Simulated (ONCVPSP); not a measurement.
**Pseudopotential generation for Co: ONCV, LDA (Perdew-Wang 92)**

Do these settings give a usable potential? It is generated, then checked for transferability, scattering, ghosts and hardness.

Program: ONCVPSP 4.0.1.1 (patched build). Reference atom: LDA (Perdew-Wang 92), scalar-relativistic, spherical and spin-unpolarised. All values are calculated.

## 1. Starting point

Typed settings, in words:

```json
{
  "element": "cobalt (Co, Z = 27)",
  "type": "optimised norm-conserving Vanderbilt (ONCV)",
  "frozen core": "[Ne]",
  "valence charge": "17",
  "reference configuration": "3s2 3p6 3d7 4s2",
  "partial waves": "3s+4s: rc 1.05 bohr, ncon 4, nbas 8, qcut 9.3 1/bohr, 2 projectors; 3p: rc 0.90 bohr, ncon 5, nbas 9, qcut 9.3 1/bohr, 1 projector; 3d: rc 0.85 bohr, ncon 5, nbas 9, qcut 13 1/bohr, local",
  "local potential": "the d channel",
  "core correction": "Teter function, fcfact 3.25, rcfact 1.6"
}
```

The nodes and maxima of the atom's own shells, from an earlier all-electron run, set the scale for the radii.

All-electron outer shells of the reference configuration (LDA (PZ), scalar-relativistic, ld1.x):

```csv
shell,level (eV),outermost node (bohr),outermost maximum (bohr)
2p,-769.46,–,0.17
3s,-101.87,0.31,0.67
3p,-65.51,0.28,0.68
3d,-8.46,–,0.66
4s,-5.68,0.96,2.29
4p,-1.39,1.05,3.21
```

## 2. Generation

The input, Co.dat:

```
# ATOM AND REFERENCE CONFIGURATION
# atsym  z   nc   nv     iexc    psfile
  Co 27.00    3    4  -001012      upf
#
#   n    l    f
    1    0    2.00
    2    0    2.00
    2    1    6.00
    3    0    2.00
    3    1    6.00
    3    2    7.00
    4    0    2.00
#
# PSEUDOPOTENTIAL AND OPTIMIZATION
# lmax
    2
#
#   l,   rc,      ep,       ncon, nbas, qcut
    0    1.05    0.00    4    8    9.30
    1    0.90    0.00    5    9    9.30
    2    0.85    0.00    5    9   13.00
#
# LOCAL POTENTIAL
# lloc, lpopt,  rc(5),   dvloc0
    2    5    0.85    0.00
#
# VANDERBILT-KLEINMAN-BYLANDER PROJECTORs
# l, nproj, debl
    0    2    0.30
    1    1    0.60
    2    0    2.40
#
# MODEL CORE CHARGE
# icmod, fcfact, rcfact
    3    3.25    1.60
#
# LOG DERIVATIVE ANALYSIS
# epsh1, epsh2, depsh
   -5.00    5.00    0.04
#
# OUTPUT GRID
# rlmax, drl
    6.00    0.01
#
# TEST CONFIGURATIONS
# ncnf
    4
# nvcnf
#   n    l    f
    4
    3    0    2.00
    3    1    6.00
    3    2    7.00
    4    0    1.00
#
    4
    3    0    2.00
    3    1    6.00
    3    2    7.00
    4    0    0.00
#
    4
    3    0    2.00
    3    1    6.00
    3    2    6.00
    4    0    0.00
#
    4
    3    0    2.00
    3    1    6.00
    3    2    8.00
    4    0    0.00
#
```

The run is started by

```sh
oncvpsp.x < Co.dat > Co.out
```

What the program wrote to Co.out (without the consistency checks and plot data):

```text
ONCVPSP  (Optimized Norm-Conservinng Vanderbilt PSeudopotential)
scalar-relativistic version 4.0.1.1, modified

#   n    l    f        energy (Ha)
    1    0    2.00    -2.7843962E+02
    2    0    2.00    -3.2967196E+01
    2    1    6.00    -2.8276502E+01
    3    0    2.00    -3.7437557E+00
    3    1    6.00    -2.4076513E+00
    3    2    7.00    -3.1094340E-01
    4    0    2.00    -2.0850416E-01

Reference configufation results
  iterations    30
  all-electron total energy (Ha)   -1.39077762D+03

Begin loop to  construct optimized pseudo wave functions
and semi-local pseudopoentials for all angular momenta

Calculating optimized projector #   1

 for l=   0

    Fraction of norm inside rc  0.838785
    Optimizing pswf for qcut=   9.32 a_B^-1,  ecut=  43.43 Ha
    Residual kinetic energy error=  3.43D-04 Ha

    Energy error per electron        Cutoff
         Ha          eV             Ha
         0.01000     0.27211       30.43
         0.00100     0.02721       39.13
         0.00010     0.00272       97.81
         0.00001     0.00027      165.78

Calculating optimized projector #   2

 for l=   0

    Fraction of norm inside rc  0.029112
    Optimizing pswf for qcut=   9.32 a_B^-1,  ecut=  43.43 Ha
    Residual kinetic energy error=  7.08D-05 Ha

    Energy error per electron        Cutoff
         Ha          eV             Ha
         0.01000     0.27211       18.60
         0.00100     0.02721       32.88
         0.00010     0.00272       42.32
         0.00001     0.00027       75.98

Calculating optimized projector #   1

 for l=   1

    Fraction of norm inside rc  0.652180
    Optimizing pswf for qcut=   9.31 a_B^-1,  ecut=  43.30 Ha
    Residual kinetic energy error=  1.09D-03 Ha

    Energy error per electron        Cutoff
         Ha          eV             Ha
         0.01000     0.27211       27.62
         0.00100     0.02721       49.44
         0.00010     0.00272      282.48
         0.00001     0.00027      332.07

Calculating optimized projector #   1

 for l=   2

    Fraction of norm inside rc  0.449789
    Optimizing pswf for qcut=  13.01 a_B^-1,  ecut=  84.66 Ha
    Residual kinetic energy error=  9.01D-03 Ha

    Energy error per electron        Cutoff
         Ha          eV             Ha
         0.01000     0.27211       83.56
         0.00100     0.02721      329.17
         0.00010     0.00272      406.91
         0.00001     0.00027      445.62

Construct Vanderbilt / Kleinmman-Bylander projectors

B matrix Hermiticity error, ll=   0
   1   2    3.7735E-04

  Orthonormal projector coefficients  2.9636E+01  7.8357E+00

Model core correction analysis
  based on d2Exc/dn_idn_j

d2excae - all-electron derivatives

   -4.107385D-02   -3.845233D-02   -2.861423D-02   -2.256205D-03
   -3.845246D-02   -3.691757D-02   -2.807821D-02   -2.740832D-03
   -2.861455D-02   -2.807842D-02   -2.542895D-02   -7.106564D-03
   -2.256203D-03   -2.740763D-03   -7.105186D-03   -2.904129D-02

d2excps - pseudofunction derivatives with no core correction

   -4.452069D-02   -4.140023D-02   -3.265663D-02   -2.539729D-03
   -4.140042D-02   -3.976301D-02   -3.195408D-02   -2.921790D-03
   -3.265697D-02   -3.195430D-02   -2.822393D-02   -7.334442D-03
   -2.539765D-03   -2.921727D-03   -7.333072D-03   -2.906073D-02

rms 2nd derivative error    2.600808E-03

rmatch, rhocmatch    0.3850   58.0517

Teter function model core charge with specified parameters

d2excps - pseudofunction derivatives with core correction

   -3.844202D-02   -3.706196D-02   -2.915778D-02   -2.152021D-03
   -3.706198D-02   -3.626760D-02   -2.904305D-02   -2.655850D-03
   -2.915798D-02   -2.904322D-02   -2.574727D-02   -7.120097D-03
   -2.152006D-03   -2.655774D-03   -7.118719D-03   -2.903539D-02

rms 2nd derivative error    9.289081E-04

Pseudoatom total energy -145.876708

Diagnostic tests using Vanderbilt-Kleinman-Bylander pseudopotentials
  1 or more projectors used as specified by nproj input data

   l    rcore       rmatch      e in        delta e   norm test  slope test

   0   1.0517462   1.0836795  -3.7437557  -0.0000133   1.0001872   1.0002002
   0   1.0517462   1.0836795  -0.2085042   0.0000089   1.0000910   1.0000801

   1   0.9002507   0.9275842  -2.4076513  -0.0000605   0.9999931   1.0000422

   2   0.8530640   0.8789649  -0.3109434   0.0000229   1.0000117   0.9999843

 Testing for bound ghosts
   n   l    E NL Schr. Eq   E Basis Diag.   E Cutoff

   1   0       -3.743769       -3.743020    237.74
   2   0       -0.208495        0.172769    237.74

   2   1       -2.407712       -2.404959    372.93

 Testing for highly-localized positive-energy ghosts
       l    <radius>/rc     E Basis Diag.   E Cutoff

       0        0.978234       21.915674    237.74  WARNING - GHOST(+)

Test configuration 0

   n   l     f        eae           eps        diff
   1   0  2.0000 -278.43961764
   2   0  2.0000  -32.96719592
   2   1  6.0000  -28.27650171
   3   0  2.0000   -3.74375572   -3.74376898   -1.33D-05
   3   1  6.0000   -2.40765133   -2.40771183   -6.05D-05
   3   2  7.0000   -0.31094340   -0.31092045    2.29D-05
   4   0  2.0000   -0.20850416   -0.20849525    8.90D-06

    Total energies and differences
      AE_ref= -1.39077762D+03  AE_tst= -1.39077762D+03  dif=  0.00D+00
      PS_ref= -1.45876708D+02  PS_tst= -1.45876708D+02  dif=  6.25D-13
      PSP excitation error= -6.25D-13

Test configuration 1

   n   l     f        eae           eps        diff
   1   0  2.0000 -278.76873356
   2   0  2.0000  -33.28926021
   2   1  6.0000  -28.59917884
   3   0  2.0000   -4.07085381   -4.07064664    2.07D-04
   3   1  6.0000   -2.73511712   -2.73499855    1.19D-04
   3   2  7.0000   -0.63530746   -0.63533940   -3.19D-05
   4   0  1.0000   -0.48042691   -0.48038485    4.21D-05

    Total energies and differences
      AE_ref= -1.39077762D+03  AE_tst= -1.39043626D+03  dif=  3.41D-01
      PS_ref= -1.45876708D+02  PS_tst= -1.45535341D+02  dif=  3.41D-01
      PSP excitation error= -1.06D-05

Test configuration 2

   n   l     f        eae           eps        diff
   1   0  2.0000 -279.15070235
   2   0  2.0000  -33.66025973
   2   1  6.0000  -28.97112778
   3   0  2.0000   -4.44798890   -4.44751640    4.73D-04
   3   1  6.0000   -3.11245936   -3.11210007    3.59D-04
   3   2  7.0000   -1.00676468   -1.00690434   -1.40D-04

    Total energies and differences
      AE_ref= -1.39077762D+03  AE_tst= -1.38980865D+03  dif=  9.69D-01
      PS_ref= -1.45876708D+02  PS_tst= -1.44907746D+02  dif=  9.69D-01
      PSP excitation error=  6.99D-06

Test configuration 3

   n   l     f        eae           eps        diff
   1   0  2.0000 -279.88273275
   2   0  2.0000  -34.41401654
   2   1  6.0000  -29.72276643
   3   0  2.0000   -5.15475253   -5.15644616   -1.69D-03
   3   1  6.0000   -3.81085402   -3.81182274   -9.69D-04
   3   2  6.0000   -1.67140736   -1.67180328   -3.96D-04

    Total energies and differences
      AE_ref= -1.39077762D+03  AE_tst= -1.38847857D+03  dif=  2.30D+00
      PS_ref= -1.45876708D+02  PS_tst= -1.43577314D+02  dif=  2.30D+00
      PSP excitation error= -3.43D-04

Test configuration 4

   n   l     f        eae           eps        diff
   1   0  2.0000 -278.56366222
   2   0  2.0000  -33.06007900
   2   1  6.0000  -28.37244271
   3   0  2.0000   -3.86524403   -3.86379180    1.45D-03
   3   1  6.0000   -2.53500769   -2.53388258    1.13D-03
   3   2  8.0000   -0.46181364   -0.46169141    1.22D-04

    Total energies and differences
      AE_ref= -1.39077762D+03  AE_tst= -1.39053175D+03  dif=  2.46D-01
      PS_ref= -1.45876708D+02  PS_tst= -1.45630864D+02  dif=  2.46D-01
      PSP excitation error=  2.21D-05
```

It took 3.9 s on 1 thread of Neoverse-N1, shared host.

Partial waves on a coarse radial grid (AE all-electron, PS pseudo):

```csv
r (bohr),3p AE,3p PS,3s AE,3s PS
0.053,-0.3074,0.0203,0.2291,0.1021
0.105,-0.5862,0.0768,-0.3497,0.2044
0.158,-0.6031,0.1664,-0.6590,0.3126
0.210,-0.4182,0.2796,-0.6133,0.4235
0.262,-0.1320,0.4119,-0.3501,0.5387
0.315,0.1855,0.5577,0.0098,0.6588
0.368,0.4799,0.7030,0.3713,0.7777
0.420,0.7227,0.8349,0.6795,0.8883
0.473,0.9143,0.9520,0.9253,0.9896
0.525,1.0479,1.0472,1.0960,1.0728
0.578,1.1352,1.1216,1.2051,1.1378
0.630,1.1794,1.1681,1.2572,1.1792
0.683,1.1911,1.1858,1.2665,1.1978
0.735,1.1772,1.1757,1.2430,1.1925
0.788,1.1439,1.1437,1.1953,1.1645
0.840,1.0979,1.0979,1.1327,1.1173
0.893,1.0419,1.0419,1.0590,1.0533
0.945,0.9815,0.9815,0.9816,0.9801
0.998,0.9171,0.9171,0.9010,0.9007
1.050,0.8532,0.8532,0.8228,0.8227
1.102,0.7901,0.7901,0.7473,0.7471
1.155,0.7275,0.7275,0.6741,0.6739
1.208,0.6676,0.6676,0.6055,0.6054
1.260,0.6118,0.6118,0.5431,0.5430
1.313,0.5582,0.5582,0.4846,0.4845
1.365,0.5092,0.5092,0.4322,0.4321
```

Densities times 4π (e/bohr³); a dash where the program caps the true core:

```csv
r (bohr),pseudo valence,true core,model core
0.053,8.875,–,184.3
0.158,17.5,–,153
0.262,36.25,–,105.4
0.368,54.74,76.07,58.47
0.473,59.97,14.09,25.76
0.578,51.25,2.484,8.529
0.683,38.28,0.4309,1.926
0.788,26.82,0.07405,0.2286
0.893,17.86,0.0127,0.003415
0.998,11.58,0.002195,0.003579
1.102,7.514,0.0003902,0.002086
1.208,4.886,6.708e-05,4.488e-05
1.313,3.256,1.188e-05,0.0001535
```

## 3. Transferability, from the output's test configurations

The tests as a table, with energies relative to 3s2 3p6 3d7 4s2.

```csv
valence configuration,charge,ΔE all-electron (eV),error AE − PS (meV)
3s2 3p6 3d7 4s1,+1,9.289,-0.3
3s2 3p6 3d7 4s0,+2,26.367,+0.2
3s2 3p6 3d6 4s0,+3,62.560,-9.3
3s2 3p6 3d8 4s0,+1,6.690,+0.6
```

## 4. Scattering by logarithmic derivatives

Taken from the files of the generation run. The phase is arctan(r·R′/R) of the radial function R, unwrapped, with energies in Ha. A pole is an energy at which the radial function vanishes at the test radius. The pseudo phase is shifted by a multiple of π to meet the all-electron one at the reference energy. Levels narrower than the energy grid can be missing from the poles. The last column is the largest difference on the grid between −0.5 and +0.5 Ha.

```tsv
channel	radius (bohr)	reference (Ha)	poles AE	poles PS	window around the reference with phases within 0.05 rad (Ha)	largest difference near zero (rad)
s	1.06	-0.21	-1.65	-1.65	the whole range	0.000
p	0.91	-2.41	2.08	2.06	the whole range	0.000
d	0.86	-0.31	3.98	4.32	the whole range	0.001
```

Phases (rad) along the scan:

```csv
E (Ha),d AE,d PS,p AE,p PS
-4.96,0.860,0.875,0.017,0.018
-4.48,0.780,0.797,-0.264,-0.264
-4.00,0.678,0.696,-0.535,-0.535
-3.52,0.546,0.565,-0.762,-0.762
-3.04,0.374,0.393,-0.941,-0.941
-2.56,0.155,0.173,-1.077,-1.077
-2.08,-0.104,-0.091,-1.181,-1.181
-1.60,-0.378,-0.371,-1.262,-1.262
-1.12,-0.631,-0.628,-1.327,-1.327
-0.64,-0.840,-0.840,-1.381,-1.381
-0.16,-1.004,-1.004,-1.426,-1.426
0.32,-1.130,-1.129,-1.464,-1.464
0.80,-1.229,-1.227,-1.497,-1.498
1.28,-1.308,-1.304,-1.527,-1.528
1.76,-1.373,-1.366,-1.554,-1.555
2.24,-1.427,-1.417,-1.579,-1.580
2.72,-1.473,-1.461,-1.603,-1.604
3.20,-1.513,-1.498,-1.625,-1.627
3.68,-1.550,-1.532,-1.647,-1.650
4.16,-1.583,-1.562,-1.668,-1.672
4.64,-1.615,-1.589,-1.690,-1.695
```

## 5. Convergence and ghost test

Read off the output, the cutoffs (Ha) at which the residual kinetic energy of the hardest occupied pseudo-wave falls to 1 and 0.1 mHa per electron: 329 Ha and 407 Ha.

The program's own ghost test: no bound ghost flagged; GHOST(+) flagged for s at 596.4 eV.

Cutoff (Ha) at which the first wave of each channel reaches a given error (Ha per electron):

```csv
error,s,p,d
1.0e-02,30.4,27.6,83.6
3.2e-03,35.0,31.6,140.5
1.0e-03,39.1,49.4,329.2
3.2e-04,44.5,172.2,377.2
1.0e-04,97.8,282.5,406.9
3.2e-05,150.3,311.7,426.9
1.0e-05,165.8,332.1,445.6
```

## 6. Outcome

| quantity | value |
| --- | --- |
| cutoffs for 1 and 0.1 mHa per electron, occupied waves | 329 Ha and 407 Ha |
| bound ghosts | none found |
| GHOST(+) flags | s at 596 eV |
| largest test error (AE − PS) | -9.3 meV, for 3s2 3p6 3d6 4s0 |
| largest phase difference near zero energy, channels read | 0.001 rad |
| rms error of d²Exc/dn², without and with the model core | 2.60 and 0.93 mHa |

What this shows: By total energies transferability is good: the largest error is 9.3 meV on 62.6 eV, for 3s2 3p6 3d6 4s0. It counts as very hard, with 329 Ha needed at the looser tolerance. At the looser tolerance the 3d wave is the slowest; 3p needs 49 Ha. No bound ghost shows below the valence levels. Near zero energy the phases of the channels with partial waves agree within 0.001 rad. The program also flags highly localised states, GHOST(+) (s). All of this concerns the isolated atom, not yet a solid.
